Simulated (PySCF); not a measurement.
# One shape, several levels: C6H9N (cyclopentanecarbonitrile)

We compute a comparison of 5 runs (BLYP/6-31G*, PBE/6-31G*, SVWN5/6-31G*, revPBE/6-31G*, CCSD(T)/6-31G*) of C6H9N (cyclopentanecarbonitrile). The job is set up through a Python script.

The results are computed with PySCF 2.14.0.

1 further run of the same task is left out (set aside as unsound or not needed).

## Step 1: The structure to begin with

C6H9N: 16 atoms, total charge 0, spin state singlet. As SMILES, `N#CC1CCCC1`. The C5–H11 distance was set to 1.418 Å, away from the relaxed value.

Bond lengths: N1–C2 1.150 Å, C2–C3 1.458 Å, C3–C4 1.535 Å, C4–C5 1.532 Å, C5–C6 1.545 Å, C3–C7 1.535 Å, C6–C7 1.533 Å, C3–H8 1.093 Å, C4–H9 1.090 Å, C4–H10 1.093 Å, C5–H12 1.092 Å, C6–H13 1.091 Å, C6–H14 1.091 Å, C7–H15 1.090 Å, C7–H16 1.093 Å. Some angles: N1–C2–C3 178.8°, C2–C3–C4 111.0°, C2–C3–C7 111.1°, C4–C3–C7 102.2°, C3–C4–C5 104.3°, C4–C5–C6 106.0°, C5–C6–C7 106.0°, C3–C7–C6 104.4°, C2–C3–H8 107.7°, C4–C3–H8 112.4°. A long bond or contact: C5–H11 1.418 Å.

## Step 2: A single-point energy at BLYP/6-31G(d) (spherical functions) (run 1)

calc.py reads:

```python
from pyscf import gto, dft

mol = gto.M(
    atom=[
    ('N', (1.207458, -3.012960, 0.597425)),
    ('C', (0.905178, -1.935390, 0.863015)),
    ('C', (0.510668, -0.566450, 1.172745)),
    ('C', (1.113498, 0.422310, 0.164685)),
    ('C', (0.217118, 0.296200, -1.071695)),
    ('C', (-1.150542, -0.204840, -0.555735)),
    ('C', (-0.996832, -0.365490, 0.961045)),
    ('H', (0.819248, -0.355530, 2.199755)),
    ('H', (2.166768, 0.230250, -0.041935)),
    ('H', (1.035988, 1.422670, 0.599115)),
    ('H', (0.116200, 1.530270, -1.763200)),
    ('H', (0.643158, -0.425130, -1.771445)),
    ('H', (-1.397652, -1.164780, -1.012635)),
    ('H', (-1.963552, 0.480390, -0.800005)),
    ('H', (-1.595942, -1.177670, 1.373745)),
    ('H', (-1.281442, 0.554440, 1.478755)),
],
    charge=0,
    basis='6-31g*',
    verbose=3,
    max_memory=1860,
)

myscf = dft.RKS(mol)
myscf.xc = 'blyp'
myscf.conv_tol = 1e-10
myscf.grids.level = 5
myscf.kernel()
if not myscf.converged:
    myscf = myscf.newton().run(myscf.mo_coeff, myscf.mo_occ)

etot = myscf.e_tot
print('E(%s) = %.9f' % ('BLYP', etot))
```

Started as:

```bash
$ OMP_NUM_THREADS=1 python calc.py
```

The program printed:

```text
converged SCF energy = -288.602743915706
E(BLYP) = -288.602743916
```

Wall time 48 s (1 thread of Intel Xeon at 2.70GHz, shared host); peak memory 0.66 GiB.

## Step 3: The energy at PBE/6-31G(d) (spherical functions) (run 2)

calc.py reads:

```python
from pyscf import gto, dft

mol = gto.M(
    atom='''
N      1.207458    -3.012960     0.597425
C      0.905178    -1.935390     0.863015
C      0.510668    -0.566450     1.172745
C      1.113498     0.422310     0.164685
C      0.217118     0.296200    -1.071695
C     -1.150542    -0.204840    -0.555735
C     -0.996832    -0.365490     0.961045
H      0.819248    -0.355530     2.199755
H      2.166768     0.230250    -0.041935
H      1.035988     1.422670     0.599115
H      0.116200     1.530270    -1.763200
H      0.643158    -0.425130    -1.771445
H     -1.397652    -1.164780    -1.012635
H     -1.963552     0.480390    -0.800005
H     -1.595942    -1.177670     1.373745
H     -1.281442     0.554440     1.478755
''',
    verbose=3,
    basis='6-31g*',
    max_memory=1860,
    charge=0,
)

calc0 = dft.RKS(mol, xc='pbe')
calc0.conv_tol = 1e-10
calc0.grids.level = 5
calc0.kernel()
if not calc0.converged:
    calc0 = calc0.newton().run(calc0.mo_coeff, calc0.mo_occ)

energy = calc0.e_tot
print('Final energy', energy)
```

Started as:

```bash
$ OMP_NUM_THREADS=1 python calc.py
```

The program printed:

```text
converged SCF energy = -288.368569224207
Final energy -288.368569224207
```

It took 45 s on 1 thread of Intel Xeon at 2.70GHz, shared host; peak memory 0.66 GiB.

Runs 3 to 4 aren't shown in full; the table further down has their settings and results.

## Step 4: The energy at CCSD(T)/6-31G(d) (spherical functions) (run 5)

job.py reads:

```python
from pyscf import gto, scf, cc

mol = gto.Mole()
mol.atom = [
    ('N', (1.207458, -3.012960, 0.597425)),
    ('C', (0.905178, -1.935390, 0.863015)),
    ('C', (0.510668, -0.566450, 1.172745)),
    ('C', (1.113498, 0.422310, 0.164685)),
    ('C', (0.217118, 0.296200, -1.071695)),
    ('C', (-1.150542, -0.204840, -0.555735)),
    ('C', (-0.996832, -0.365490, 0.961045)),
    ('H', (0.819248, -0.355530, 2.199755)),
    ('H', (2.166768, 0.230250, -0.041935)),
    ('H', (1.035988, 1.422670, 0.599115)),
    ('H', (0.116200, 1.530270, -1.763200)),
    ('H', (0.643158, -0.425130, -1.771445)),
    ('H', (-1.397652, -1.164780, -1.012635)),
    ('H', (-1.963552, 0.480390, -0.800005)),
    ('H', (-1.595942, -1.177670, 1.373745)),
    ('H', (-1.281442, 0.554440, 1.478755)),
]
mol.charge = 0
mol.verbose = 3
mol.basis = '6-31g*'
mol.max_memory = 1860
mol.build()

mf = scf.RHF(mol)
mf.conv_tol = 1e-10
mf.kernel()
if not mf.converged:
    mf = mf.newton().run(mf.mo_coeff, mf.mo_occ)

mycc = cc.CCSD(mf, frozen=7)
mycc.kernel()
e_t = mycc.ccsd_t()
e_final = mycc.e_tot + e_t
print('Final energy', e_final)
```

Started as:

```bash
$ OMP_NUM_THREADS=1 python job.py
```

The program printed:

```text
converged SCF energy = -286.854373912913
E(CCSD) = -287.8368227108741  E_corr = -0.9824487979607464
CCSD(T) correction = -0.0355943693356378
Final energy -287.87241708020974
```

Run time: 2.6 min. Hardware: 1 thread of Intel Xeon at 2.70GHz, shared host; peak memory 1.5 GiB.

## Step 5: All runs side by side

| run | level | integration grid | frozen core orbitals | energy (Eh) | dipole moment (D) of the reference | HOMO energy (eV) | LUMO energy (eV) | wall time |
| --- | --- | --- | --- | --- | --- | --- | --- | --- |
| 1 | BLYP/6-31G* (spherical functions) | 5 | – | -288.602744 | 3.60 | -7.09 | -0.06 | 48 s |
| 2 | PBE/6-31G* (spherical functions) | 5 | – | -288.368569 | 3.66 | -7.23 | -0.17 | 45 s |
| 3 | SVWN5/6-31G* (spherical functions) | 5 | – | -286.111063 | 3.77 | -7.26 | -0.35 | 31 s |
| 4 | revPBE/6-31G* (spherical functions) | 5 | – | -288.670237 | 3.64 | -7.21 | -0.10 | 47 s |
| 5 | CCSD(T)/6-31G* (spherical functions) | – | 7 | -287.872417 | 3.93 | -11.75 | 4.52 | 2.6 min |

## Step 6: Outcome

| quantity | value |
| --- | --- |
| run 5: total energy | -287.87242 Eh |
| run 5: dipole moment (Hartree–Fock density) | 3.93 D |
| run 5: HOMO energy (Hartree–Fock orbitals) | -11.75 eV |
| run 5: LUMO energy (Hartree–Fock orbitals) | 4.52 eV |
| run 5: HOMO–LUMO gap (Hartree–Fock orbitals) | 16.26 eV |
| run 5: correlation energy (7 core orbitals frozen) | -1018.0 mEh |
| run 5: (T) correction | -35.59 mEh |
| run 5: T1 diagnostic | 0.011 |

Over runs 1, 2, 3, 4 the dipole moment (its size) runs from 3.60 D (BLYP/6-31G*) to 3.77 D (SVWN5/6-31G*). Over runs 1, 2, 3, 4 the HOMO–LUMO gap runs from 6.91 eV (SVWN5/6-31G*) to 7.11 eV (revPBE/6-31G*). Totals of different functionals can't be ranked against each other. All runs together took 5.5 min, the longest 2.6 min.
